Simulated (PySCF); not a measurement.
**AsH3: NMR shifts in solvents**

Aim: compute the NMR shifts of AsH3 (`[AsH3]`), and see what a dielectric continuum does where one was used.

Computed with PySCF 2.14.0, with density-fitted response routines of our own, on a single molecule, in the gas phase or a continuum. Atoms are numbered from 0 throughout.

## (1) The starting structure

4 atoms, charge 0, multiplicity 1; geometry from: GFN2-xTB.

Bonds of the start (Å): As0–H1 1.50, As0–H2 1.50, As0–H3 1.50.

## (2) Geometry optimisation at PBE0-D3(BJ)/def2-SVP

Job settings and geometry (Å):

```
{"job": {"xc": "PBE0", "basis": "def2-SVP", "d3": "d3bj", "grid": 1, "kind": "geom"}, "charge": 0, "multiplicity": 1}
As     0.011180    -0.011350     0.644990
H     -0.721350    -0.966090    -0.243870
H     -0.477260     1.120820    -0.203680
H      1.207900    -0.133830    -0.243150
```

The program printed:

```text
step   0  E = -2237.10714493  max force = 0.011871
step   1  E = -2237.10859215  max force = 0.004127
step   2  E = -2237.10864410  max force = 0.000606
step   3  E = -2237.10864504  max force = 0.000013
optimisation converged
```

Wall time 2 s (1 thread, shared host).

The steps of the relaxation:

| step | energy from step 0 (eV) | largest force component (eV/Å) |
| --- | --- | --- |
| 0 | 0.0000 | 0.6104 |
| 1 | -0.0394 | 0.2122 |
| 2 | -0.0408 | 0.0312 |
| 3 | -0.0408 | 0.0007 |

Distances of close pairs at the start and the end, largest changes first:

```csv
bond,before (Å),after (Å),change (Å)
As0–H3,1.495,1.525,+0.030
As0–H1,1.496,1.525,+0.029
As0–H2,1.497,1.525,+0.028
```

The next job starts from the end point, and lists it.

```
                         at the end point                value
  point group (found at 0.08 Å tolerance)                  C3v
rotational constants (GHz, main isotopes)  111.8, 111.8, 104.2
                        dipole moment (D)                 0.50
```

## (3) NMR shieldings: PBE0/pcSseg-1 in chloroform

Job settings and geometry (Å):

```
{"job": {"kind": "nmr", "xc": "PBE0", "basis": "pcSseg-1", "solvent": "chloroform", "pop": false}, "charge": 0, "multiplicity": 1}
As     0.010451    -0.010415     0.625258
H     -0.754189    -1.008518    -0.237795
H     -0.497253     1.170038    -0.196088
H      1.261461    -0.141555    -0.237085
```

Method: GIAO PBE0/pcSseg-1 NMR shielding, non-relativistic, IEF-PCM chloroform.

The program printed:

```text
coarse grid: 14752 points
cycle   1  E = -2237.1349032229  dE = -1.002e+00  |g| = 6.588e-01  |ddm| = 1.645e+00
cycle   2  E = -2237.1388166332  dE = -3.913e-03  |g| = 4.400e-01  |ddm| = 2.564e-01
cycle   3  E = -2237.1483625999  dE = -9.546e-03  |g| = 7.585e-02  |ddm| = 2.079e-01
cycle   4  E = -2237.1488463790  dE = -4.838e-04  |g| = 9.401e-03  |ddm| = 7.357e-02
cycle   5  E = -2237.1488689433  dE = -2.256e-05  |g| = 4.125e-04  |ddm| = 1.583e-02
cycle   6  E = -2237.1488690051  dE = -6.188e-08  |g| = 6.807e-05  |ddm| = 8.027e-04
final grid: 29192 points
cycle   7  E = -2237.1488797985  dE = -3.326e-09  |g| = 4.639e-05  |ddm| = 3.189e-04
cycle   8  E = -2237.1488797988  dE = -2.674e-10  |g| = 3.875e-05  |ddm| = 5.898e-05
cycle   9  E = -2237.1488797989  dE = -1.419e-10  |g| = 4.793e-06  |ddm| = 2.460e-05
converged SCF energy = -2237.1488797989

GIAO shielding tensors (ppm)
atom      isotropic    diamagn.    paramagn.     s11        s22        s33       span
  0 As    1914.184    2876.303    -962.119   1824.394   1959.027   1959.132    134.738
  1 H       28.819      28.343       0.477     22.223     23.289     40.946     18.723
  2 H       28.819      28.340       0.479     22.223     23.289     40.946     18.723
  3 H       28.819      28.339       0.480     22.223     23.289     40.946     18.723
```

Run time: 1 s. Hardware: 1 thread, shared host.

The references, computed at this level on geometries of the same kind, shield at (ppm): 1H TMS 31.25, 75As AsH3 1914. Their shielding less the atom's gives the shift. The references are single molecules in the same continuum. Shifts against hydride references such as AlH4− lie on their own scale. This molecule is itself the reference for 75As, where its shift is zero by definition. Atoms listed in one row are averaged.

```csv
atoms,environment,σ (ppm),δ (ppm)
"H1, H2, H3",hydrogen on an arsenic,28.82,2.43
As0,arsenic bonded to 3 H,1914,0
```

## (4) NMR shieldings: PBE0/pcSseg-1 in dimethylsulfoxide

Job settings and geometry (Å):

```
{"job": {"kind": "nmr", "xc": "PBE0", "basis": "pcSseg-1", "solvent": "dimethylsulfoxide", "pop": false}, "charge": 0, "multiplicity": 1}
As     0.010451    -0.010415     0.625258
H     -0.754189    -1.008518    -0.237795
H     -0.497253     1.170038    -0.196088
H      1.261461    -0.141555    -0.237085
```

Method: GIAO PBE0/pcSseg-1 NMR shielding, non-relativistic, IEF-PCM dimethylsulfoxide.

The program printed:

```text
coarse grid: 14752 points
cycle   1  E = -2237.1352808479  dE = -1.003e+00  |g| = 6.588e-01  |ddm| = 1.645e+00
cycle   2  E = -2237.1390722590  dE = -3.791e-03  |g| = 4.408e-01  |ddm| = 2.563e-01
cycle   3  E = -2237.1486805553  dE = -9.608e-03  |g| = 7.633e-02  |ddm| = 2.104e-01
cycle   4  E = -2237.1491718762  dE = -4.913e-04  |g| = 8.875e-03  |ddm| = 7.322e-02
cycle   5  E = -2237.1491910440  dE = -1.917e-05  |g| = 3.842e-04  |ddm| = 1.500e-02
cycle   6  E = -2237.1491910981  dE = -5.404e-08  |g| = 3.412e-05  |ddm| = 8.591e-04
final grid: 29192 points
cycle   7  E = -2237.1492018738  dE = -2.494e-09  |g| = 2.016e-05  |ddm| = 2.733e-04
cycle   8  E = -2237.1492018739  dE = -9.504e-11  |g| = 9.097e-06  |ddm| = 4.047e-05
converged SCF energy = -2237.1492018739

GIAO shielding tensors (ppm)
atom      isotropic    diamagn.    paramagn.     s11        s22        s33       span
  0 As    1915.730    2876.439    -960.709   1823.926   1961.571   1961.692    137.765
  1 H       28.779      28.335       0.444     22.176     23.222     40.938     18.762
  2 H       28.778      28.333       0.446     22.176     23.222     40.938     18.762
  3 H       28.779      28.331       0.448     22.176     23.222     40.938     18.762
```

It took 1 s on 1 thread, shared host.

This run: δ As0 0, H1 2.46 ppm (means over like atoms).

## (5) Shielding tensors: PBE0/pcSseg-1 in water

Job settings and geometry (Å):

```
{"job": {"kind": "nmr", "xc": "PBE0", "basis": "pcSseg-1", "solvent": "water", "pop": false}, "charge": 0, "multiplicity": 1}
As     0.010451    -0.010415     0.625258
H     -0.754189    -1.008518    -0.237795
H     -0.497253     1.170038    -0.196088
H      1.261461    -0.141555    -0.237085
```

With the program's defaults for keys left out, this is: GIAO PBE0/pcSseg-1 NMR shielding, non-relativistic, IEF-PCM water.

The program printed:

```text
coarse grid: 14752 points
cycle   1  E = -2237.1352996151  dE = -1.003e+00  |g| = 6.588e-01  |ddm| = 1.645e+00
cycle   2  E = -2237.1390855290  dE = -3.786e-03  |g| = 4.408e-01  |ddm| = 2.563e-01
cycle   3  E = -2237.1486970960  dE = -9.612e-03  |g| = 7.635e-02  |ddm| = 2.106e-01
cycle   4  E = -2237.1491886943  dE = -4.916e-04  |g| = 8.851e-03  |ddm| = 7.319e-02
cycle   5  E = -2237.1492077176  dE = -1.902e-05  |g| = 3.837e-04  |ddm| = 1.496e-02
cycle   6  E = -2237.1492077716  dE = -5.400e-08  |g| = 3.281e-05  |ddm| = 8.635e-04
final grid: 29192 points
cycle   7  E = -2237.1492185463  dE = -2.473e-09  |g| = 1.931e-05  |ddm| = 2.721e-04
cycle   8  E = -2237.1492185464  dE = -9.095e-11  |g| = 8.266e-06  |ddm| = 4.101e-05
converged SCF energy = -2237.1492185464

GIAO shielding tensors (ppm)
atom      isotropic    diamagn.    paramagn.     s11        s22        s33       span
  0 As    1915.809    2876.446    -960.637   1823.901   1961.702   1961.824    137.923
  1 H       28.776      28.335       0.442     22.173     23.219     40.937     18.764
  2 H       28.776      28.332       0.444     22.173     23.219     40.937     18.764
  3 H       28.777      28.331       0.446     22.174     23.219     40.937     18.764
```

Run time: 0.9 s. Hardware: 1 thread, shared host.

This run: δ As0 0, H1 2.46 ppm (means over like atoms).

## (6) NMR shieldings: PBE0/pcSseg-1 in acetonitrile

Job settings and geometry (Å):

```
{"job": {"kind": "nmr", "xc": "PBE0", "basis": "pcSseg-1", "solvent": "acetonitrile", "pop": false}, "charge": 0, "multiplicity": 1}
As     0.010451    -0.010415     0.625258
H     -0.754189    -1.008518    -0.237795
H     -0.497253     1.170038    -0.196088
H      1.261461    -0.141555    -0.237085
```

Level: GIAO PBE0/pcSseg-1 NMR shielding, non-relativistic, IEF-PCM acetonitrile.

The program printed:

```text
coarse grid: 14752 points
cycle   1  E = -2237.1352664077  dE = -1.002e+00  |g| = 6.588e-01  |ddm| = 1.645e+00
cycle   2  E = -2237.1390620902  dE = -3.796e-03  |g| = 4.408e-01  |ddm| = 2.563e-01
cycle   3  E = -2237.1486678775  dE = -9.606e-03  |g| = 7.631e-02  |ddm| = 2.103e-01
cycle   4  E = -2237.1491589797  dE = -4.911e-04  |g| = 8.894e-03  |ddm| = 7.324e-02
cycle   5  E = -2237.1491782601  dE = -1.928e-05  |g| = 3.846e-04  |ddm| = 1.503e-02
cycle   6  E = -2237.1491783142  dE = -5.408e-08  |g| = 3.518e-05  |ddm| = 8.559e-04
final grid: 29192 points
cycle   7  E = -2237.1491890906  dE = -2.515e-09  |g| = 2.085e-05  |ddm| = 2.743e-04
cycle   8  E = -2237.1491890908  dE = -1.032e-10  |g| = 9.807e-06  |ddm| = 4.012e-05
converged SCF energy = -2237.1491890908

GIAO shielding tensors (ppm)
atom      isotropic    diamagn.    paramagn.     s11        s22        s33       span
  0 As    1915.669    2876.433    -960.764   1823.946   1961.470   1961.591    137.645
  1 H       28.780      28.335       0.445     22.178     23.225     40.938     18.760
  2 H       28.780      28.333       0.447     22.178     23.225     40.938     18.760
  3 H       28.780      28.331       0.449     22.178     23.225     40.938     18.760
```

Wall time 0.9 s (1 thread, shared host).

This run: δ As0 0, H1 2.46 ppm (means over like atoms).

## (7) NMR shieldings: PBE0/pcSseg-1 in benzene

Job settings and geometry (Å):

```
{"job": {"kind": "nmr", "xc": "PBE0", "basis": "pcSseg-1", "solvent": "benzene", "pop": false}, "charge": 0, "multiplicity": 1}
As     0.010451    -0.010415     0.625258
H     -0.754189    -1.008518    -0.237795
H     -0.497253     1.170038    -0.196088
H      1.261461    -0.141555    -0.237085
```

With the program's defaults for keys left out, this is: GIAO PBE0/pcSseg-1 NMR shielding, non-relativistic, IEF-PCM benzene.

The program printed:

```text
coarse grid: 14752 points
cycle   1  E = -2237.1345313864  dE = -1.002e+00  |g| = 6.588e-01  |ddm| = 1.645e+00
cycle   2  E = -2237.1385793821  dE = -4.048e-03  |g| = 4.391e-01  |ddm| = 2.581e-01
cycle   3  E = -2237.1480754146  dE = -9.496e-03  |g| = 7.525e-02  |ddm| = 2.051e-01
cycle   4  E = -2237.1485470089  dE = -4.716e-04  |g| = 1.000e-02  |ddm| = 7.360e-02
cycle   5  E = -2237.1485738746  dE = -2.687e-05  |g| = 4.857e-04  |ddm| = 1.674e-02
cycle   6  E = -2237.1485739622  dE = -8.753e-08  |g| = 1.025e-04  |ddm| = 8.045e-04
final grid: 29192 points
cycle   7  E = -2237.1485847690  dE = -4.462e-09  |g| = 8.020e-05  |ddm| = 3.930e-04
cycle   8  E = -2237.1485847694  dE = -4.634e-10  |g| = 7.915e-05  |ddm| = 1.217e-04
cycle   9  E = -2237.1485847700  dE = -5.384e-10  |g| = 6.163e-06  |ddm| = 5.326e-05
converged SCF energy = -2237.1485847700

GIAO shielding tensors (ppm)
atom      isotropic    diamagn.    paramagn.     s11        s22        s33       span
  0 As    1912.767    2876.186    -963.419   1824.793   1956.707   1956.801    132.008
  1 H       28.854      28.349       0.505     22.263     23.347     40.953     18.689
  2 H       28.854      28.347       0.507     22.263     23.347     40.952     18.689
  3 H       28.854      28.345       0.509     22.263     23.346     40.952     18.689
```

Run time: 0.9 s. Hardware: 1 thread, shared host.

Key values: δ As0 0, H1 2.40 ppm (means over like atoms).

## (8) Shielding tensors: PBE0/pcSseg-1 in methanol

Job settings and geometry (Å):

```
{"job": {"kind": "nmr", "xc": "PBE0", "basis": "pcSseg-1", "solvent": "methanol", "pop": false}, "charge": 0, "multiplicity": 1}
As     0.010451    -0.010415     0.625258
H     -0.754189    -1.008518    -0.237795
H     -0.497253     1.170038    -0.196088
H      1.261461    -0.141555    -0.237085
```

Method: GIAO PBE0/pcSseg-1 NMR shielding, non-relativistic, IEF-PCM methanol.

The program printed:

```text
coarse grid: 14752 points
cycle   1  E = -2237.1352607112  dE = -1.002e+00  |g| = 6.588e-01  |ddm| = 1.645e+00
cycle   2  E = -2237.1390580885  dE = -3.797e-03  |g| = 4.408e-01  |ddm| = 2.562e-01
cycle   3  E = -2237.1486628881  dE = -9.605e-03  |g| = 7.631e-02  |ddm| = 2.103e-01
cycle   4  E = -2237.1491539026  dE = -4.910e-04  |g| = 8.901e-03  |ddm| = 7.324e-02
cycle   5  E = -2237.1491732279  dE = -1.933e-05  |g| = 3.848e-04  |ddm| = 1.504e-02
cycle   6  E = -2237.1491732820  dE = -5.411e-08  |g| = 3.560e-05  |ddm| = 8.546e-04
final grid: 29192 points
cycle   7  E = -2237.1491840587  dE = -2.527e-09  |g| = 2.113e-05  |ddm| = 2.747e-04
cycle   8  E = -2237.1491840588  dE = -9.823e-11  |g| = 1.010e-05  |ddm| = 3.999e-05
converged SCF energy = -2237.1491840588

GIAO shielding tensors (ppm)
atom      isotropic    diamagn.    paramagn.     s11        s22        s33       span
  0 As    1915.645    2876.431    -960.786   1823.953   1961.431   1961.551    137.597
  1 H       28.781      28.335       0.446     22.179     23.226     40.938     18.759
  2 H       28.781      28.333       0.448     22.178     23.226     40.938     18.760
  3 H       28.781      28.332       0.450     22.179     23.226     40.938     18.760
```

It took 0.9 s on 1 thread, shared host.

Key values: δ As0 0, H1 2.46 ppm (means over like atoms).

[end of part 1 of 2]
